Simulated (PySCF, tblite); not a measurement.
# C₄H₄B₂Cl₂F₂: geometry, infrared bands and NMR shifts

Aim: predict the infrared bands and NMR shifts of C₄H₄B₂Cl₂F₂ (`FB(B(Cl)Cl)C1=CC[C@H]1F`).

Programs: tblite 0.8.0 and PySCF 2.14.0, with density-fitted response routines of our own. Each step states its level of theory. These are calculated values for one molecule in the gas phase, unless marked as measured. Atoms are numbered from 0 throughout.

## 1. The molecule as given

14 atoms, charge 0, multiplicity 1; geometry from: force field or distance geometry start.

Bonds of the start (Å): F0–B1 1.45, B1–B2 1.68, B2–Cl3 1.85, B2–Cl4 1.83, B1–C5 1.57, C5–C6 1.39, C6–C7 1.50, C7–C8 1.43, C8–F9 1.39, C8–C5 1.49, C6–H10 1.09, C7–H11 1.12, C7–H12 1.11, C8–H13 1.12.

## 2. Optimising the geometry with GFN2-xTB

The job: settings as JSON, then the geometry in Å.

```
{"job": {"kind": "relax", "xc": "GFN2-xTB", "basis": "xTB"}, "charge": 0, "multiplicity": 1}
F      1.449500    -2.291500    -0.431300
B      1.278100    -0.988900     0.180000
B      2.627700    -0.252300     0.851300
Cl     2.514600     1.436300     1.599900
Cl     4.250100    -1.103300     0.788100
C     -0.142500    -0.332700     0.209200
C     -1.383700    -0.708500    -0.287400
C     -1.994300     0.549500     0.242200
C     -0.717600     0.929500     0.752500
F     -0.697300     0.953400     2.140700
H     -1.760100    -1.572300    -0.833100
H     -2.765900     0.333900     1.023500
H     -2.366300     1.200700    -0.575800
H     -0.293100     1.845700     0.278300
```

Run with:

```console
$ OMP_NUM_THREADS=1 python probes_run.py task.json out
```

One launch serves the whole session: the jobs run in the order shown.

Log:

```text
step      E/eV     max force
  0    -860.95641    4.877
  1    -861.52792    1.727
  2    -861.70289    1.071
  3    -861.78724    0.958
  4    -861.83149    0.659
  5    -861.85317    0.394
  6    -861.86641    0.345
  7    -861.87173    0.231
  8    -861.87679    0.202
  9    -861.87963    0.157
 10    -861.88156    0.118
 11    -861.88278    0.078
 12    -861.88358    0.075
 13    -861.88410    0.059
 14    -861.88455    0.061
 15    -861.88506    0.062
 16    -861.88564    0.066
 17    -861.88627    0.062
 18    -861.88689    0.065
 19    -861.88753    0.072
 20    -861.88829    0.078
 21    -861.88923    0.073
 22    -861.89026    0.100
 23    -861.89112    0.091
 24    -861.89172    0.056
 25    -861.89214    0.062
 26    -861.89256    0.056
 27    -861.89302    0.061
 28    -861.89345    0.054
 29    -861.89378    0.051
 30    -861.89404    0.041
 31    -861.89432    0.045
 32    -861.89467    0.058
 33    -861.89514    0.075
 34    -861.89564    0.071
 35    -861.89605    0.046
 36    -861.89633    0.040
 37    -861.89658    0.040
 38    -861.89691    0.067
 39    -861.89734    0.074
 40    -861.89773    0.049
 41    -861.89796    0.039
 42    -861.89810    0.041
 43    -861.89822    0.040
 44    -861.89838    0.038
 45    -861.89857    0.037
 46    -861.89876    0.037
 47    -861.89892    0.033
 48    -861.89907    0.029
 49    -861.89924    0.039
 50    -861.89949    0.052
 51    -861.89995    0.086
 52    -861.90089    0.127
 53    -861.90259    0.159
 54    -861.90507    0.174
 55    -861.90870    0.181
 56    -861.91032    0.133
 57    -861.90608    0.480
 58    -861.91473    0.067
 59    -861.91618    0.078
 60    -861.91579    0.385
 61    -861.91943    0.072
 62    -861.92079    0.078
 63    -861.92061    0.349
 64    -861.92432    0.081
 65    -861.92595    0.080
 66    -861.92879    0.307
 67    -861.93234    0.073
 68    -861.93503    0.060
 69    -861.93517    0.326
 70    -861.93857    0.077
 71    -861.93959    0.085
 72    -861.94002    0.232
 73    -861.94150    0.088
 74    -861.94225    0.082
 75    -861.94452    0.100
 76    -861.94511    0.062
 77    -861.94558    0.056
 78    -861.94605    0.041
 79    -861.94620    0.035
 80    -861.94634    0.034
 81    -861.94654    0.049
 82    -861.94684    0.045
 83    -861.94707    0.047
 84    -861.94739    0.050
 85    -861.94774    0.057
 86    -861.94808    0.049
 87    -861.94827    0.045
 88    -861.94844    0.039
 89    -861.94863    0.035
 90    -861.94893    0.043
 91    -861.94911    0.046
 92    -861.94935    0.038
 93    -861.94954    0.026
 94    -861.94971    0.033
 95    -861.94982    0.040
 96    -861.94986    0.040
 97    -861.94996    0.034
 98    -861.95002    0.027
 99    -861.95015    0.019
100    -861.95020    0.020
101    -861.95028    0.022
102    -861.95035    0.028
103    -861.95044    0.029
104    -861.95054    0.024
105    -861.95063    0.018
106    -861.95069    0.016
107    -861.95071    0.014
108    -861.95074    0.017
109    -861.95077    0.013
110    -861.95083    0.018
111    -861.95090    0.023
112    -861.95098    0.028
113    -861.95108    0.032
114    -861.95121    0.034
115    -861.95142    0.039
116    -861.95177    0.051
117    -861.95218    0.059
118    -861.95252    0.048
119    -861.95273    0.035
120    -861.95283    0.031
121    -861.95291    0.025
122    -861.95299    0.022
123    -861.95306    0.020
124    -861.95312    0.020
125    -861.95318    0.019
126    -861.95322    0.012
127    -861.95324    0.009
```

The steps of the relaxation: (not every step is listed)

| step | energy from step 0 (eV) | largest force (eV/Å) |
| --- | --- | --- |
| 0 | 0.0000 | 4.8772 |
| 1 | -0.5715 | 1.7268 |
| 2 | -0.7465 | 1.0707 |
| 3 | -0.8308 | 0.9584 |
| 4 | -0.8751 | 0.6591 |
| 5 | -0.8968 | 0.3943 |
| 6 | -0.9100 | 0.3448 |
| 7 | -0.9153 | 0.2309 |
| 8 | -0.9204 | 0.2019 |
| 19 | -0.9311 | 0.0720 |
| 30 | -0.9376 | 0.0412 |
| 41 | -0.9416 | 0.0386 |
| 52 | -0.9445 | 0.1269 |
| 63 | -0.9642 | 0.3487 |
| 74 | -0.9858 | 0.0815 |
| 85 | -0.9913 | 0.0568 |
| 96 | -0.9934 | 0.0402 |
| 107 | -0.9943 | 0.0139 |
| 118 | -0.9961 | 0.0475 |
| 122 | -0.9966 | 0.0220 |
| 123 | -0.9967 | 0.0198 |
| 124 | -0.9967 | 0.0195 |
| 125 | -0.9968 | 0.0190 |
| 126 | -0.9968 | 0.0120 |
| 127 | -0.9968 | 0.0092 |

Distances of close pairs at the start and the end, largest changes first:

| bond | before (Å) | after (Å) | change (Å) |
| --- | --- | --- | --- |
| B2–Cl3 | 1.851 | 1.727 | -0.123 |
| C7–C8 | 1.426 | 1.548 | +0.122 |
| F0–B1 | 1.449 | 1.329 | -0.120 |
| B2–Cl4 | 1.833 | 1.719 | -0.114 |
| C5–C6 | 1.389 | 1.351 | -0.038 |
| C5–C8 | 1.490 | 1.520 | +0.031 |
| C7–H11 | 1.119 | 1.089 | -0.030 |
| C8–H13 | 1.116 | 1.093 | -0.022 |

The next job starts from the end point, and lists it.

## 3. Infrared spectrum with GFN2-xTB

The job: settings as JSON, then the geometry in Å.

```
{"job": {"kind": "ir", "xc": "GFN2-xTB", "basis": "xTB"}, "charge": 0, "multiplicity": 1}
F      1.446795    -1.960330    -0.828041
B      1.317133    -0.902418    -0.033628
B      2.634578    -0.243522     0.812397
Cl     3.324244     1.268358     0.341253
Cl     3.298452    -0.978358     2.217484
C     -0.109851    -0.320181     0.083793
C     -1.334444    -0.661219    -0.373632
C     -2.069268     0.420613     0.352377
C     -0.670154     0.879663     0.830492
F     -0.489396     0.872314     2.190029
H     -1.681926    -1.431678    -1.037620
H     -2.698858     0.068069     1.167450
H     -2.627640     1.129791    -0.256472
H     -0.340342     1.858423     0.472126
```

Log:

```text
mode    cm-1     km/mol
  1      17.2      0.14
  2      29.8      2.38
  3      46.7      0.13
  4      81.8      2.28
  5     133.9      3.26
  6     164.1      2.97
  7     193.3      0.15
  8     218.5      2.38
  9     306.5      1.14
 10     359.8      7.02
 11     428.2      6.92
 12     461.4      9.39
 13     498.6     23.31
 14     600.0     30.48
 15     701.6     51.18
 16     714.8     50.81
 17     762.7     26.54
 18     830.3     11.06
 19     905.6      8.65
 20     955.9      2.84
 21     977.7      7.14
 22    1002.2     27.93
 23    1064.9     16.48
 24    1101.2     63.26
 25    1133.5     19.20
 26    1177.1     55.13
 27    1188.8     28.16
 28    1237.3     24.21
 29    1253.0    129.70
 30    1289.1     56.41
 31    1419.8     22.50
 32    1601.8    173.28
 33    2944.6     25.17
 34    2998.2     18.09
 35    3011.8      7.92
 36    3127.8     16.65
```

Which atoms move in the most intense modes:

| cm⁻¹ | km/mol | atoms |
| --- | --- | --- |
| 600 | 30.5 | C5 39 %, B1 20 %, F9 11 % |
| 702 | 51.2 | B2 67 % |
| 715 | 50.8 | B2 28 %, B1 19 % |
| 1101 | 63.3 | H13 29 %, C8 28 %, F9 11 % |
| 1177 | 55.1 | C8 22 %, B1 21 %, C5 18 %, F0 11 % |
| 1253 | 129.7 | C5 26 %, B1 25 %, H13 12 % |
| 1289 | 56.4 | H13 59 %, C8 27 % |
| 1602 | 173.3 | C5 55 %, C6 39 % |

## 4. NMR shieldings: PBE0/pcSseg-1

Same as in step 3 but for these lines:

```diff
@@ -1,2 +1,2 @@
-{"job": {"kind": "ir", "xc": "GFN2-xTB", "basis": "xTB"}, "charge": 0, "multiplicity": 1}
+{"job": {"kind": "nmr", "xc": "PBE0", "basis": "pcSseg-1"}, "charge": 0, "multiplicity": 1}
 F      1.446795    -1.960330    -0.828041
```

Method: GIAO PBE0/pcSseg-1 NMR shielding, non-relativistic, gas phase.

Log:

```text
coarse grid: 14416 points
cycle   1  E = -1323.7261807330  dE =  1.498e+00  |g| = 6.614e-01  |ddm| = 3.609e+00
cycle   2  E = -1323.6564435836  dE =  6.974e-02  |g| = 9.644e-01  |ddm| = 1.169e+00
cycle   3  E = -1323.8062300979  dE = -1.498e-01  |g| = 8.316e-02  |ddm| = 7.058e-01
cycle   4  E = -1323.8073522829  dE = -1.122e-03  |g| = 4.164e-02  |ddm| = 9.683e-02
cycle   5  E = -1323.8076951991  dE = -3.429e-04  |g| = 7.941e-03  |ddm| = 3.726e-02
cycle   6  E = -1323.8077048384  dE = -9.639e-06  |g| = 4.182e-03  |ddm| = 8.701e-03
cycle   7  E = -1323.8077089077  dE = -4.069e-06  |g| = 1.228e-03  |ddm| = 4.234e-03
final grid: 135440 points
cycle   8  E = -1323.8720853706  dE = -5.716e-05  |g| = 8.349e-03  |ddm| = 3.184e-02
cycle   9  E = -1323.8720725496  dE =  1.282e-05  |g| = 1.130e-02  |ddm| = 1.459e-02
cycle  10  E = -1323.8720996729  dE = -2.712e-05  |g| = 1.594e-03  |ddm| = 8.825e-03
cycle  11  E = -1323.8721001373  dE = -4.644e-07  |g| = 6.140e-04  |ddm| = 1.943e-03
cycle  12  E = -1323.8721002270  dE = -8.975e-08  |g| = 1.533e-04  |ddm| = 5.948e-04
cycle  13  E = -1323.8721002311  dE = -4.081e-09  |g| = 3.987e-05  |ddm| = 1.202e-04
cycle  14  E = -1323.8721002314  dE = -3.006e-10  |g| = 7.355e-06  |ddm| = 3.723e-05
converged SCF energy = -1323.8721002314

GIAO shielding tensors (ppm)
atom      isotropic    diamagn.    paramagn.     s11        s22        s33       span
  0 F      202.072     468.139    -266.067     17.647     83.224    505.344    487.697
  1 B       55.684     189.565    -133.881      4.346     67.614     95.091     90.745
  2 B       34.152     193.900    -159.748    -24.195     22.958    103.693    127.888
  3 Cl     608.741    1147.625    -538.884    241.589    653.268    931.365    689.777
  4 Cl     604.800    1146.568    -541.768    246.700    634.551    933.150    686.451
  5 C       24.232     255.968    -231.736    -89.930     22.724    139.902    229.832
  6 C       13.138     253.559    -240.421   -110.320    -12.301    162.036    272.356
  7 C      142.998     255.773    -112.774    131.731    143.293    153.971     22.240
  8 C       96.925     244.342    -147.418     62.468     82.861    145.444     82.976
  9 F      370.201     471.814    -101.613    351.417    376.687    382.498     31.080
 10 H       23.932      32.226      -8.294     21.355     24.395     26.046      4.691
 11 H       28.742      29.177      -0.435     25.860     27.515     32.850      6.991
 12 H       28.636      29.370      -0.734     25.479     26.914     33.515      8.036
 13 H       26.065      29.874      -3.809     23.608     25.567     29.020      5.413
```

Wall time 35 s (1 thread of Arm Neoverse V2, shared host); peak memory 0.91 GiB.

Shifts follow as δ = σ(reference) − σ, with reference shieldings (ppm) from runs at the same level and on the same kind of geometry: 1H TMS 31.72, 13C TMS 186.9, 19F CFCl3 170.9, 11B BF3·OEt2 100.1, 35Cl HCl 950. The references are single molecules in the gas phase, so shifts against H2O, NH3, PH3, H3PO4 or CFCl3 are not on the usual liquid scales and can be off by tens of ppm. Atoms listed in one row are averaged.

| atoms | environment | σ (ppm) | δ (ppm) | δ scaled to CDCl3 |
| --- | --- | --- | --- | --- |
| C6 | alkene CH | 13.1 | 173.8 | 167.7 |
| C5 | fully substituted alkene carbon | 24.2 | 162.7 | 156.9 |
| C8 | allylic sp3 CH bonded to F | 96.9 | 90.0 | 85.9 |
| C7 | allylic sp3 CH2 | 143.0 | 43.9 | 41.0 |
| H10 | hydrogen on an alkene CH | 23.93 | 7.79 | 7.45 |
| H13 | hydrogen on an allylic sp3 CH bonded to F | 26.07 | 5.65 | 5.43 |
| H12 | hydrogen on an allylic sp3 CH2 | 28.64 | 3.08 | 3.01 |
| H11 | hydrogen on an allylic sp3 CH2 | 28.74 | 2.98 | 2.91 |
| F0 | fluorine bonded to B | 202.1 | -31.1 | – |
| F9 | fluorine on an sp3 carbon | 370.2 | -199.3 | – |
| B2 | boron bonded to B, 2 Cl | 34.2 | 65.9 | – |
| B1 | boron bonded to C, B, F | 55.7 | 44.4 | – |
| Cl3, Cl4 | chlorine bonded to B | 607 | 343 | – |

The scaled column applies a straight-line fit of computed shieldings to shifts measured in CDCl3, with any fitted terms for Cl, Br or S neighbours, and one for carbons that bear F (root-mean-square error 0.16 ppm for H, 1.9 ppm for C).

Charges from the same density, by scheme (e):

| atoms | Mulliken | IAO | Hirshfeld | ESP fit |
| --- | --- | --- | --- | --- |
| F0 | -0.28 | -0.29 | -0.13 | -0.25 |
| B1 | 0.66 | 0.37 | 0.16 | 0.42 |
| B2 | 0.14 | 0.01 | 0.10 | 0.11 |
| Cl3, Cl4 | -0.16 | -0.02 | -0.05 | -0.09 |
| C5 | -0.29 | -0.18 | -0.11 | -0.40 |
| C6 | -0.13 | -0.06 | 0.01 | 0.14 |
| C7 | -0.13 | -0.29 | -0.08 | -0.36 |
| C8 | 0.19 | 0.18 | 0.06 | 0.39 |
| F9 | -0.33 | -0.32 | -0.12 | -0.26 |

Mayer bond orders: F0–B1 1.14, B1–B2 0.91, B2–Cl3 1.16, B2–Cl4 1.19, B1–C5 0.96, C5–C6 1.70, C6–C7 1.05, C7–C8 1.03, C8–F9 0.88, C8–C5 0.99.

Ring of atoms C5, C6, C7, C8: NICS(0) 2.8, NICS(1) -2.7, NICS(1)zz 1.7 ppm (means of both faces; NICS(1) differs between them: -4.1 and -1.3).

The two faces differ (NICS(1)zz -0.8 and 4.3 ppm).

## 5. Outcome

| quantity | value |
| --- | --- |
| strongest single infrared mode (GFN2-xTB) | 1602 cm⁻¹, 173 km/mol |
| zero-point energy (GFN2-xTB) | 49.9 kcal/mol |
| 13C shifts against TMS (PBE0/pcSseg-1) | 173.8, 162.7, 90.0, 43.9 ppm |
| 1H shifts against TMS (PBE0/pcSseg-1) | 7.79, 5.65, 3.08, 2.98 ppm |
| 19F shifts against CFCl3 (PBE0/pcSseg-1) | -31.1, -199.3 ppm |
| 11B shifts against BF3·OEt2 (PBE0/pcSseg-1) | 65.9, 44.4 ppm |
| 35Cl shifts against HCl (PBE0/pcSseg-1, means over atoms taken as alike) | 343 ppm |

In words: Over 127 steps the energy fell by 0.997 eV; of the close pairs, B2–Cl3 changed most, 1.851 to 1.727 Å. No mode is imaginary among the 36: a minimum at this level. The strongest single mode, at 1602 cm⁻¹, moves mainly C5 and C6. GFN2-xTB is a fitted tight-binding method: band positions and strengths are rough. Its intensities can rank the bands wrongly. H10 (hydrogen on an alkene CH) lies farthest downfield among hydrogen, at 7.79 ppm; olefinic region. At PBE0/pcSseg-1: The widest tensor belongs to Cl3, Cl4: span 688 ppm, with a paramagnetic part of -540 ppm.
